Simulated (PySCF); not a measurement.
# C3H9BO: a tour of settings, part 2 of 2

PySCF 2.14.0. Atoms count from 0. The steps go on from the part before.

### Step 4. Ultraviolet spectrum: PBE/pcJ-1

What the job is given:

```
{"job": {"kind": "uv", "xc": "PBE", "basis": "pcJ-1", "nstates": 6, "ntriplets": 5, "tda": false}, "charge": 0, "multiplicity": 1}
B      2.548875    -0.203530     0.007075
C      1.194844     0.530998     0.280674
C     -0.079506    -0.198583    -0.129436
O     -1.195384     0.578431     0.258334
C     -2.420458    -0.014650    -0.071617
H      2.574844    -1.265988    -0.479739
H      3.547565     0.327292     0.300648
H      1.195310     1.510733    -0.207080
H      1.115833     0.765869     1.347063
H     -0.129914    -1.186643     0.354668
H     -0.098172    -0.356939    -1.219466
H     -3.200692     0.664971     0.265783
H     -2.511799    -0.166377    -1.155513
H     -2.542024    -0.986056     0.426439
```

Method: TDDFT PBE/pcJ-1, vertical, gas phase, core orbitals frozen in the response.

The program printed:

```text
coarse grid: 11016 points
cycle   1  E = -219.3142865852  dE =  1.955e-01  |g| = 6.931e-01  |ddm| = 2.768e+00
cycle   2  E = -218.8299455583  dE =  4.843e-01  |g| = 1.632e+00  |ddm| = 2.310e+00
cycle   3  E = -219.3970852915  dE = -5.671e-01  |g| = 3.071e-01  |ddm| = 1.915e+00
cycle   4  E = -219.4187870822  dE = -2.170e-02  |g| = 9.469e-02  |ddm| = 3.250e-01
cycle   5  E = -219.4204895932  dE = -1.703e-03  |g| = 3.371e-02  |ddm| = 9.513e-02
cycle   6  E = -219.4207805588  dE = -2.910e-04  |g| = 9.223e-03  |ddm| = 3.327e-02
cycle   7  E = -219.4208009142  dE = -2.036e-05  |g| = 2.051e-03  |ddm| = 8.157e-03
cycle   8  E = -219.4208017097  dE = -7.955e-07  |g| = 8.501e-04  |ddm| = 2.098e-03
final grid: 104392 points
cycle   9  E = -219.4747648823  dE = -1.485e-04  |g| = 1.981e-02  |ddm| = 2.869e-02
cycle  10  E = -219.4745937109  dE =  1.712e-04  |g| = 3.634e-02  |ddm| = 3.423e-02
cycle  11  E = -219.4748366130  dE = -2.429e-04  |g| = 4.140e-03  |ddm| = 2.436e-02
cycle  12  E = -219.4748401875  dE = -3.575e-06  |g| = 8.862e-04  |ddm| = 4.825e-03
cycle  13  E = -219.4748403500  dE = -1.624e-07  |g| = 2.647e-04  |ddm| = 8.652e-04
cycle  14  E = -219.4748403689  dE = -1.895e-08  |g| = 5.606e-05  |ddm| = 2.510e-04
cycle  15  E = -219.4748403696  dE = -6.972e-10  |g| = 1.768e-05  |ddm| = 5.921e-05
converged SCF energy = -219.4748403696

Static polarisability (au): isotropic 55.334, principal 43.406 51.598 70.998

Singlet excitations
state   eV       nm        f      main configurations
  1   3.3542    369.6   0.01348   H->L 1.00
  2   4.9890    248.5   0.00003   H-1->L 0.99
  3   5.5642    222.8   0.00056   H-2->L 0.88, H-3->L 0.11
  4   5.7063    217.3   0.00034   H-3->L 0.88, H-2->L 0.11
  5   6.4764    191.4   0.03982   H-4->L 0.97
  6   6.6249    187.1   0.03536   H->L+1 1.00

Triplet excitations (Tamm-Dancoff, eV): 3.2772 4.8483 5.0684 5.1464 6.0539
```

Run time: 26 s. Hardware: 1 thread of Arm Neoverse V1, shared host; peak memory 0.73 GiB.

The orbitals next to the gap, with their largest atomic shares:

```tsv
orbital	eV	atoms
HOMO−3	-7.97	C1 38 %, B0 34 %, H5 8 %
HOMO−2	-7.87	B0 28 %, H6 17 %, H5 16 %
HOMO−1	-7.40	O3 48 %, C2 12 %, C4 8 %
HOMO	-5.73	O3 69 %, H9 6 %, H10 6 %
LUMO	-2.43	B0 87 %
LUMO+1	0.84	H12 15 %, H13 15 %, H10 15 %
LUMO+2	1.44	H7 22 %, H8 20 %, C1 16 %
```

With each of the 6 states as a Gaussian band of 0.4 eV half-width at 1/e, the curve within the window shown has maxima at 370 nm (ε 550), 189 nm (ε 2,900) L/(mol cm). Beyond the last state computed it falls off for lack of states. The curve at chosen wavelengths:

| nm | ε (L/mol/cm) |
| --- | --- |
| 179 | 1274 |
| 190 | 2933 |
| 201 | 1279 |
| 212 | 194 |
| 222 | 48 |
| 233 | 22 |
| 244 | 8 |
| 255 | 2 |
| 266 | 1 |
| 277 | 0 |
| 287 | 2 |
| 298 | 9 |
| 309 | 37 |
| 320 | 101 |
| 331 | 210 |
| 342 | 345 |
| 352 | 458 |
| 363 | 533 |
| 374 | 541 |
| 385 | 488 |
| 396 | 399 |
| 407 | 301 |
| 417 | 220 |
| 428 | 147 |
| 439 | 94 |
| 450 | 58 |

Ground-state properties from the same run:

```tsv
property	computed
dipole moment (D)	0.89
polarisability (Å³)	8.20
HOMO–LUMO gap (eV)	3.29
−ε(HOMO) (eV)	5.73
```

### Step 5. TDDFT and polarisability: PBE0/def2-SVPD

Settings changed since step 4:

```diff
@@ -1,2 +1,2 @@
-{"job": {"kind": "uv", "xc": "PBE", "basis": "pcJ-1", "nstates": 6, "ntriplets": 5, "tda": false}, "charge": 0, "multiplicity": 1}
+{"job": {"kind": "uv", "xc": "PBE0", "basis": "def2-SVPD", "nstates": 3, "ntriplets": 2, "tda": false, "scf": {"conv": 1e-11}}, "charge": 0, "multiplicity": 1}
 B      2.548875    -0.203530     0.007075
```

Method: TDDFT PBE0/def2-SVPD, vertical, gas phase, core orbitals frozen in the response.

The program printed:

```text
final grid: 104392 points
cycle   1  E = -219.2900665270  dE =  2.796e-01  |g| = 5.219e-01  |ddm| = 4.539e+00
cycle   2  E = -219.2260202463  dE =  6.405e-02  |g| = 7.850e-01  |ddm| = 1.172e+00
cycle   3  E = -219.3473045134  dE = -1.213e-01  |g| = 7.899e-02  |ddm| = 6.437e-01
cycle   4  E = -219.3484283816  dE = -1.124e-03  |g| = 3.013e-02  |ddm| = 1.060e-01
cycle   5  E = -219.3486498266  dE = -2.214e-04  |g| = 4.768e-03  |ddm| = 3.872e-02
cycle   6  E = -219.3486552193  dE = -5.393e-06  |g| = 1.332e-03  |ddm| = 8.380e-03
cycle   7  E = -219.3486556720  dE = -4.527e-07  |g| = 2.473e-04  |ddm| = 2.108e-03
cycle   8  E = -219.3486556851  dE = -1.313e-08  |g| = 7.835e-05  |ddm| = 3.854e-04
cycle   9  E = -219.3486556868  dE = -1.625e-09  |g| = 1.310e-05  |ddm| = 1.271e-04
cycle  10  E = -219.3486556868  dE = -4.411e-11  |g| = 3.666e-06  |ddm| = 2.594e-05
cycle  11  E = -219.3486556868  dE = -2.387e-12  |g| = 1.195e-06  |ddm| = 6.284e-06
converged SCF energy = -219.3486556868

Static polarisability (au): isotropic 58.087, principal 48.313 54.452 71.495

Singlet excitations
state   eV       nm        f      main configurations
  1   5.1212    242.1   0.00790   H->L 1.00
  2   5.8810    210.8   0.00029   H-1->L 0.60, H-2->L 0.36
  3   6.0385    205.3   0.00096   H-3->L 0.93

Triplet excitations (Tamm-Dancoff, eV): 5.0613 5.1610
```

Wall time 15 s (1 thread of Arm Neoverse V1, shared host); peak memory 0.79 GiB.

This run: HOMO -7.45 eV, LUMO -1.40 eV; lowest singlet 5.12 eV.

### Step 6. Ultraviolet spectrum: B3LYP/def2-SVPD

What the job is given:

```
{"job": {"kind": "uv", "xc": "B3LYP", "basis": "def2-SVPD", "nstates": 3, "ntriplets": 5, "tda": true, "scf": {"aux": "def2-universal-jfit", "max_cycle": 76}}, "charge": 0, "multiplicity": 1}
B      1.348355    -0.107667     0.003743
C      0.632072     0.280898     0.148477
C     -0.042059    -0.105050    -0.068472
O     -0.632358     0.305990     0.136659
C     -1.280422    -0.007750    -0.037885
H      1.362092    -0.669708    -0.253782
H      1.876662     0.173137     0.159043
H      0.632319     0.799178    -0.109545
H      0.590276     0.405145     0.712596
H     -0.068725    -0.627734     0.187619
H     -0.051933    -0.188821    -0.645098
H     -1.693166     0.351770     0.140599
H     -1.328742    -0.088013    -0.611266
H     -1.344731    -0.521624     0.225586
```

With the program's defaults for keys left out, this is: TDA B3LYP/def2-SVPD, vertical, gas phase, core orbitals frozen in the response.

The program printed:

```text
final grid: 104392 points
cycle   1  E = -207.3547657058  dE =  1.914e+01  |g| = 3.013e+00  |ddm| = 1.950e+03
cycle   2  E = -195.1798500240  dE =  1.217e+01  |g| = 6.978e+00  |ddm| = 9.029e+03
cycle   3  E = -208.7021662788  dE = -1.352e+01  |g| = 7.949e-01  |ddm| = 9.259e+03
cycle   4  E = -208.8188069017  dE = -1.166e-01  |g| = 3.706e-01  |ddm| = 1.944e+02
cycle   5  E = -208.8370059940  dE = -1.820e-02  |g| = 1.216e-01  |ddm| = 3.073e+01
cycle   6  E = -208.8393960424  dE = -2.390e-03  |g| = 3.177e-02  |ddm| = 1.859e+01
cycle   7  E = -208.8395629643  dE = -1.669e-04  |g| = 4.307e-03  |ddm| = 4.999e+00
cycle   8  E = -208.8395656852  dE = -2.721e-06  |g| = 1.033e-03  |ddm| = 5.154e-01
cycle   9  E = -208.8395658439  dE = -1.587e-07  |g| = 2.026e-04  |ddm| = 1.344e-01
cycle  10  E = -208.8395658522  dE = -8.347e-09  |g| = 2.370e-05  |ddm| = 3.104e-02
cycle  11  E = -208.8395658523  dE = -1.064e-10  |g| = 9.656e-06  |ddm| = 5.851e-03
converged SCF energy = -208.8395658523

Static polarisability (au): isotropic 32.720, principal 29.385 30.351 38.424

Singlet excitations
state   eV       nm        f      main configurations
  1   4.0290    307.7   0.00937   H->L 0.98
  2   4.4361    279.5   0.00720   H-1->L 0.84, H->L+1 0.14
  3   4.5600    271.9   0.01787   H->L+1 0.76, H-1->L 0.15, H->L+4 0.08

Triplet excitations (Tamm-Dancoff, eV): 3.8784 4.2224 4.3574 4.7223 4.7530
```

Run time: 14 s. Hardware: 1 thread of Arm Neoverse V1, shared host; peak memory 0.56 GiB.

The run ended normally, but its values are not to be used for the molecule: all coordinates were scaled by 0.529, as when Å and bohr are mixed up; the fitting basis def2-universal-jfit is not made for Coulomb and exchange fitting here. Its HOMO lies at -5.04 eV, against -5.73 eV in step 4 (PBE/pcJ-1), a different level, so the two don't compare directly.

### Step 7. Comparing the runs: electronic excitations

Excitations and ground-state properties, with basis size and wall time:

```tsv
run	lowest singlet (eV)	brightest (eV)	f	gap (eV)	α (Å³)	μ (D)	functions	time
PBE/pcJ-1	3.35	6.48	0.040	3.29	8.20	0.89	225	26 s
PBE0/def2-SVPD	5.12	5.12	0.008	6.05	8.61	0.91	175	15 s
```

### Step 8. Outcome

The summary covers parts 1 to 2.

| quantity | value |
| --- | --- |
| ¹³C shifts against TMS (PBE0/pcSseg-1) | 77.6, 61.2, 39.0 ppm |
| ¹H shifts against TMS (PBE0/pcSseg-1, means over atoms taken as alike) | 7.98, 3.71, 3.58, 2.14 ppm |
| ¹¹B shifts against BF3·OEt2 (PBE0/pcSseg-1) | 90.1 ppm |
| ¹⁷O shifts against H2O (PBE0/pcSseg-1) | 35.9 ppm |
| largest coupling of the table (wB97X/cc-pVDZ) | ¹J(C,H) C2–H9, 129.7 Hz (mean over like pairs) |
| lowest singlet (PBE/pcJ-1) | 3.35 eV (370 nm), f = 0.013 |
| brightest single state of those computed | state 5, 6.48 eV, f = 0.040 |
| lowest triplet | 3.28 eV |
| range of the lowest singlet | 3.35 to 5.12 eV |
| property runs in this session | 5, of which 0 failed and 1 gave unsound results |

**Reading.** Single values in the summary come from the first sound run of each kind (PBE0/pcSseg-1; wB97X/cc-pVDZ; PBE/pcJ-1), which need not be the best level. At PBE0/pcSseg-1: The widest tensor belongs to B0: span 205 ppm, with a paramagnetic part of -181 ppm. In the run at wB97X/cc-pVDZ, the largest coupling of the table is C2–H9 (mean over like pairs), 129.7 Hz, of which the Fermi-contact term gives 128.7 Hz. Couplings across rotatable bonds belong to this one conformer; where others are populated, the observed values are averages, and the simulated multiplets take (2 J gauche + J anti)/3 across rotating chain bonds. The first singlet state (HOMO→LUMO 1.00) lies at 3.35 eV and is weak; of the 6 states computed, the strongest absorption comes from state 5 at 6.48 eV (the last state computed absorbs too, and its partners may lie past the list). The lowest triplet lies 0.08 eV below the lowest singlet (triplets in Tamm-Dancoff, singlets in full TDDFT). At PBE/pcJ-1, states above −ε(HOMO) (5.73 eV) lie where TDDFT describes them poorly and they hang on the basis; the brightest is among them. The lowest singlet moves an electron between orbitals on different atoms, a charge-transfer state, which PBE without long-range exact exchange places too low; its energy and rank are unsure. The lowest singlet runs from 3.35 eV (PBE/pcJ-1) to 5.12 eV (PBE0/def2-SVPD), while the orbital gap spans 3.29 to 6.05 eV. The lowest state need not be the same one in every run. The runs solved for a few states only, so the brightest column depends on that window. Couplings from bases without tight functions are rough.
